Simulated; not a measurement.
**Mg2CdAuC6N6: from a guess to a relaxed structure**

Aim: relax a trial structure of Mg2CdAuC6N6 and see where it ends.

Method: DFT PBE, scalar-relativistic, plane waves, PAW.

### 1 Starting point

Symmetry: Fm-3m, No. 225, cubic system. The conventional cell has a = 10.357 Å, b = 10.357 Å, c = 10.357 Å, α = 90.00°, β = 90.00°, γ = 90.00°. Mg (site symmetry -43m) has 12 N at 3.71 Å and 12 C at 3.71 Å as nearest neighbours. Around Cd (site symmetry m-3m) lie 6 C at 2.00 Å. C (site symmetry 4mm) is surrounded by 1 N at 1.17 Å. Around Au (site symmetry m-3m) lie 6 N at 2.01 Å. Around N (site symmetry 4mm) lie 1 C at 1.17 Å.

Coordinates:

```
Mg Cd C Au N
1.0
     0.00000    5.17850    5.17850
     5.17850    0.00000    5.17850
     5.17850    5.17850    0.00000
Mg Cd C Au N
2 1 6 1 6
Direct
  0.25000 0.25000 0.25000
  0.75000 0.75000 0.75000
  0.00000 0.00000 0.00000
  0.80680 0.19320 0.19320
  0.19320 0.80680 0.19320
  0.19320 0.19320 0.80680
  0.19320 0.80680 0.80680
  0.80680 0.19320 0.80680
  0.80680 0.80680 0.19320
  0.50000 0.50000 0.50000
  0.69383 0.30617 0.30617
  0.30617 0.69383 0.30617
  0.30617 0.30617 0.69383
  0.30617 0.69383 0.69383
  0.69383 0.30617 0.69383
  0.69383 0.69383 0.30617
```

Recipe of the guess: cyanide-bridged rock-salt net of two metals, 2 guest cations a cell (Fm-3m, No. 225). Lengths come from tabulated atomic sizes and are only a guess.

### 2 A first look at the guess

File input.yaml:

```yaml
crystal:
  lattice:
    - [0.0, 5.1785, 5.1785]
    - [5.1785, 0.0, 5.1785]
    - [5.1785, 5.1785, 0.0]
  atoms:
    - { symbol: Mg, position: [0.25, 0.25, 0.25] }
    - { symbol: Mg, position: [0.75, 0.75, 0.75] }
    - { symbol: Cd, position: [0.0, 0.0, 0.0] }
    - { symbol: C, position: [0.80679734, 0.19320266, 0.19320266] }
    - { symbol: C, position: [0.19320266, 0.80679734, 0.19320266] }
    - { symbol: C, position: [0.19320266, 0.19320266, 0.80679734] }
    - { symbol: C, position: [0.19320266, 0.80679734, 0.80679734] }
    - { symbol: C, position: [0.80679734, 0.19320266, 0.80679734] }
    - { symbol: C, position: [0.80679734, 0.80679734, 0.19320266] }
    - { symbol: Au, position: [0.5, 0.5, 0.5] }
    - { symbol: "N", position: [0.69383026, 0.30616974, 0.30616974] }
    - { symbol: "N", position: [0.30616974, 0.69383026, 0.30616974] }
    - { symbol: "N", position: [0.30616974, 0.30616974, 0.69383026] }
    - { symbol: "N", position: [0.30616974, 0.69383026, 0.69383026] }
    - { symbol: "N", position: [0.69383026, 0.30616974, 0.69383026] }
    - { symbol: "N", position: [0.69383026, 0.69383026, 0.30616974] }
basis:
  ecutwfc: 420
kpoints:
  mp_grid: { grid: [4, 4, 4] }
hamiltonian:
  xc: pbe
scf:
  occupations: { method: gaussian, width: 0.1 }
  lower_state_search: "off"
output:
  forces: true
  stress: true
  eigenvalues: true
```

Started as:

```
> dft run input.yaml --threads 1 --pin off --max-ram 2560MiB --backend cpu --events-out ev --progress --plain --runs-dir out
```

Standard output (excerpt; [...] marks lines left out):

```text
Warning: RAYON_NUM_THREADS=1 ignored (pool sized by the plan → 1); use --threads N
[...]
Pseudopotentials: kind: paw
Pseudopotential: Mg, paw, valence charge 10, recommended cutoff 420 eV (normal), Mg.paw
Pseudopotential: Cd, paw, valence charge 20, recommended cutoff 420 eV (normal), Cd.paw
Pseudopotential: C, paw, valence charge 4, recommended cutoff 420 eV (normal), C.paw
Pseudopotential: Au, paw, valence charge 19, recommended cutoff 420 eV (normal), Au.paw
Pseudopotential: N, paw, valence charge 5, recommended cutoff 420 eV (normal), N.paw
Functional definition: PBE
[...]
Crystal: 16 atoms, lattice volume = 277.742 Å³
[...]
Entropy (-TS):   -0.058493 eV (-3.656 meV/atom)
Fermi energy:    4.899063 eV
[...]
--- Forces (eV/Å), atoms counted from 1 ---
  atom   1  Mg     0.00000000     0.00000000    -0.00000000
  atom   2  Mg    -0.00000000     0.00000000     0.00000000
  atom   3  Cd    -0.00000000     0.00000000    -0.00000000
  atom   4  C      4.66518199    -0.00000000     0.00000000
  atom   5  C     -0.00000000     4.66518199    -0.00000000
  atom   6  C     -0.00000000    -0.00000000     4.66518199
  atom   7  C     -4.66518199    -0.00000000    -0.00000000
  atom   8  C      0.00000000    -4.66518199    -0.00000000
[...]
--- Stress (GPa, compression-positive) ---
       21.333630      -0.000000       0.000000
       -0.000000      21.333630       0.000000
        0.000000      -0.000000      21.333630
  P = ⅓ Tr σ = 21.3336 GPa (213.336 kbar)
--- Band table (eV; the first three rows and the last of 8) ---
[...]
```

Wall time 10 s (1 thread of AMD EPYC 7R43 (Zen 3), shared host); peak memory 0.65 GiB.

From the probe: pressure 21.3 GPa, largest force 4.67 eV/Å, gap on this mesh none (metal). A guess like this is first relaxed loosely on the coarse mesh.

### 3 Spin check on a coarse mesh

Edit input.yaml of step 2 so:

```diff
@@ -15,3 +15,3 @@
     - { symbol: C, position: [0.80679734, 0.80679734, 0.19320266] }
-    - { symbol: Au, position: [0.5, 0.5, 0.5] }
+    - { symbol: Au, position: [0.5, 0.5, 0.5], spin: 1.0 }
     - { symbol: "N", position: [0.69383026, 0.30616974, 0.30616974] }
@@ -35 +35,4 @@
   eigenvalues: true
+  populations: true
+magnetization:
+  spin_polarized: true
```

Started as:

```
> dft run input.yaml --threads 1 --pin off --max-ram 2560MiB --backend cpu --events-out ev --progress --plain --runs-dir out
```

Standard output:

```text
[... 64 lines left out ...]
SCF 1 converged in 26 iterations: F = -29039.472885 eV  dr2 = 2.77e-8
SCF converged after 26 iterations
Magnetization: 2.0553 μB (57.5276 up, 55.4724 down)
Absolute magnetization: 2.1858 μB (∫|ρ↑−ρ↓|, with the PAW one-centre terms)
Spin contamination: 0.0158 ħ² per cell (⟨S²⟩ above its minimum at these occupations)
Per-site moments (μB) at R_I (Å): [(0.1807395254395329, 1.5294165092760057), (0.180739525439533, 1.5294165092760057), (0.0253462637309411, 0.8254124792182496), (0.009167739635825336, 0.48262501961850013), (0.009167739635825272, 0.48262501961850013), (0.009167739635825347, 0.48262501961850013), (0.009167739635825293, 0.48262501961850013), (0.009167739635825276, 0.48262501961850013), (0.00916773963582528, 0.48262501961850013), (0.6595458279171726, 0.8280937511632499), (0.05965436702474789, 0.48262501961850013), (0.05965436702474789, 0.48262501961850013), (0.059654367024747953, 0.48262501961850013), (0.05965436702474796, 0.48262501961850013), (0.05965436702474791, 0.48262501961850013), (0.059654367024747953, 0.48262501961850013)]
Free energy (F): -29039.472885 eV
Harris-Foulkes:  -29039.472885 eV  (|F-HF|=1.38e-8)
Internal energy: -29039.421402 eV  (E = F + TS)
E sigma→0 (E₀):  -29039.447143 eV
Entropy (-TS):   -0.051483 eV (-3.218 meV/atom)
Fermi energy:    4.955732 eV
--- Per-component energies (eV) ---
  E_band       = -2109.243014
  E_kinetic    = 2562.302285
  E_local      = -15681.668004  (includes V_loc(G=0)·N_el)
  E_nonlocal   = 766.195282
  E_hartree    = 6360.559065
  E_xc         = -1097.058619
  E_vxc        = -1366.584771  (∫ρ·V_xc dr)
  E_paw        = -15733.778991  (= ΣΔE_a)
  E_vpaw       = -1110.617505  (= ΣTr[D̂ρ^β])
  E_aug_tail   = 0.002147  (compensation charges beyond the density's cutoff)
  E_ewald      = -6215.974567
  E_smearing   = -0.051483  (= −TS)
  E_closure    = -0.000000  (closes the sum)
  Σ components = -29039.472885   (vs F -29039.472885, Δ=0.00e0)
--- Forces (eV/Å), atoms counted from 1 ---
  atom   1  Mg    -0.00000000     0.00000000     0.00000000
  atom   2  Mg    -0.00000000     0.00000000    -0.00000000
  atom   3  Cd     0.00000000    -0.00000000     0.00000000
  atom   4  C      4.93829909     0.00000000     0.00000000
  atom   5  C     -0.00000000     4.93829909     0.00000000
  atom   6  C      0.00000000     0.00000000     4.93829909
  atom   7  C     -4.93829909    -0.00000000    -0.00000000
  atom   8  C      0.00000000    -4.93829909     0.00000000
  atom   9  C     -0.00000000    -0.00000000    -4.93829909
  atom  10  Au     0.00000000    -0.00000000     0.00000000
  atom  11  N     -2.48859096    -0.00000000     0.00000000
  atom  12  N      0.00000000    -2.48859096    -0.00000000
  atom  13  N     -0.00000000    -0.00000000    -2.48859096
  atom  14  N      2.48859096     0.00000000     0.00000000
  atom  15  N     -0.00000000     2.48859096     0.00000000
  atom  16  N      0.00000000    -0.00000000     2.48859096
  max |Σ_I F_I| component: 1.78e-15 eV/Å
--- Stress (GPa, compression-positive) ---
       21.387775       0.000000       0.000000
        0.000000      21.387775       0.000000
       -0.000000       0.000000      21.387775
  P = ⅓ Tr σ = 21.3878 GPa (213.878 kbar)
--- Band table (eV; the first three rows and the last of 16) ---
  k-point 0 ↑: bands = ["-103.6338", "-98.1086", "-71.1387", "-71.1387", "-59.2256", "-59.2256", "-59.2256", "-55.1341", "-55.1341", "-55.1341", "-37.9057", "-37.9057", "-37.9057", "-37.9057", "-37.9057", "-37.9057", "-14.6902", "-14.3056", "-14.3056", "-14.2974", "-14.2974", "-14.2974", "-7.0909", "-6.7584", "-6.7584", "-5.8003", "-5.8003", "-4.6362", "-4.6362", "-4.6362", "-4.6119", "-4.2443", "-4.2443", "-4.2443", "-2.9649", "-2.9649", "-2.9649", "-1.2630", "-1.2630", "-1.2630", "-0.3117", "-0.3117", "-0.3117", "-0.3017", "-0.3017", "-0.3017", "0.2816", "0.2816", "0.2816", "0.2983", "0.2983", "0.2983", "2.9903", "2.9903", "3.6948", "4.4749", "5.1902", "5.1902", "7.0514", "7.0514", "7.0514", "7.2716", "7.2716", "7.2716", "8.1947", "8.1947", "8.1947", "8.7645", "8.7645", "8.7645", "9.5662", "9.5662", "9.5662"]
  k-point 1 ↑: bands = ["-103.6338", "-98.1086", "-71.1387", "-71.1387", "-59.2256", "-59.2256", "-59.2256", "-55.1340", "-55.1340", "-55.1340", "-37.9057", "-37.9057", "-37.9057", "-37.9057", "-37.9057", "-37.9057", "-14.6605", "-14.3327", "-14.3175", "-14.3175", "-14.2855", "-14.2855", "-6.9177", "-6.6663", "-6.6663", "-6.0316", "-6.0316", "-5.3399", "-4.6260", "-4.6234", "-4.6234", "-3.9213", "-3.9213", "-3.5243", "-3.0000", "-2.9850", "-2.9850", "-1.6009", "-1.6009", "-1.4474", "-0.4945", "-0.4350", "-0.4350", "-0.2603", "-0.2603", "-0.2270", "0.2057", "0.2681", "0.2681", "0.4332", "0.4332", "0.4854", "3.3702", "3.3702", "3.9818", "4.5867", "4.9322", "4.9322", "6.8558", "6.9725", "6.9725", "7.3923", "7.4976", "7.4976", "8.2390", "8.2390", "8.4028", "8.4370", "8.7549", "8.7549", "8.9478", "9.0242", "9.0242"]
  k-point 2 ↑: bands = ["-103.6338", "-98.1086", "-71.1387", "-71.1387", "-59.2256", "-59.2256", "-59.2256", "-55.1341", "-55.1341", "-55.1341", "-37.9057", "-37.9057", "-37.9057", "-37.9057", "-37.9057", "-37.9057", "-14.6230", "-14.3761", "-14.3238", "-14.3238", "-14.2793", "-14.2793", "-6.6355", "-6.4031", "-6.4031", "-6.4031", "-6.4031", "-5.8646", "-4.6155", "-4.6101", "-4.6101", "-3.5478", "-3.5478", "-3.0957", "-3.0197", "-3.0197", "-2.9804", "-1.9917", "-1.9917", "-1.7305", "-0.5852", "-0.5155", "-0.5155", "-0.1761", "-0.1761", "-0.0834", "0.0439", "0.1948", "0.1948", "0.5330", "0.5330", "0.6215", "4.0269", "4.0269", "4.3916", "4.3916", "4.4863", "4.5191", "6.6923", "6.9110", "6.9110", "7.5285", "7.7543", "7.7543", "8.1810", "8.2788", "8.3645", "8.3645", "8.6033", "8.6033", "8.7226", "8.8508", "8.8508"]
  k-point 7 ↓: bands = ["-103.1341", "-98.0823", "-71.1045", "-71.1045", "-59.2003", "-59.2003", "-59.2003", "-54.5475", "-54.5475", "-54.5475", "-37.8701", "-37.8701", "-37.8701", "-37.8701", "-37.8701", "-37.8701", "-14.4831", "-14.2669", "-14.1862", "-14.1804", "-14.1804", "-14.1626", "-6.7816", "-6.5296", "-6.2146", "-6.1018", "-5.5713", "-4.8336", "-4.6042", "-4.6042", "-4.5892", "-3.9314", "-3.9314", "-3.0861", "-2.7863", "-2.7863", "-2.7288", "-1.9700", "-1.6910", "-1.6910", "-0.3287", "-0.2991", "-0.2991", "-0.0279", "-0.0279", "-0.0257", "0.0512", "0.4081", "0.4081", "0.7279", "0.7279", "0.9183", "3.6123", "3.7283", "4.9684", "4.9684", "5.2938", "5.3307", "7.1625", "7.1625", "7.3716", "7.5188", "7.6305", "7.6305", "7.6307", "7.8558", "8.2379", "8.2873", "8.2873", "9.0037", "9.0037", "9.0305", "9.5163"]
--- Löwdin populations: 16 sites ---
  site symbol       q [e]    m [muB]
     0     Mg      9.6780     0.2642
     1     Mg      9.6780     0.2642
     2     Cd     18.2533     0.0195
     3      C      4.2357    -0.0034
     4      C      4.2357    -0.0034
     5      C      4.2357    -0.0034
     6      C      4.2357    -0.0034
     7      C      4.2357    -0.0034
     8      C      4.2357    -0.0034
     9     Au     17.4845     0.6057
    10      N      5.2797     0.1424
    11      N      5.2797     0.1424
    12      N      5.2797     0.1424
    13      N      5.2797     0.1424
    14      N      5.2797     0.1424
    15      N      5.2797     0.1424
  spilling = 0.007201 (of n_electrons = 113.000000)
```

Run time: 32 s. Hardware: 1 thread of AMD EPYC 7R43 (Zen 3), shared host; peak memory 0.79 GiB.

Per atom:

```
atom  moment in the atom's sphere (μB)  Löwdin electrons
 Mg1                              0.18              9.68
 Mg2                              0.18              9.68
 Cd3                              0.03             18.25
  C4                              0.01              4.24
  C5                              0.01              4.24
  C6                              0.01              4.24
  C7                              0.01              4.24
  C8                              0.01              4.24
  C9                              0.01              4.24
Au10                              0.66             17.48
 N11                              0.06              5.28
 N12                              0.06              5.28
 N13                              0.06              5.28
 N14                              0.06              5.28
 N15                              0.06              5.28
 N16                              0.06              5.28
```

The Löwdin counts miss 0.81 of the 113 electrons, which the atomic orbitals do not span, so they are no charges.

The same cell is solved with trial moments on Au. The largest site moment that stays is 0.66 μB and the cell's total 2.06 μB. 

[end of part 1 of 4]
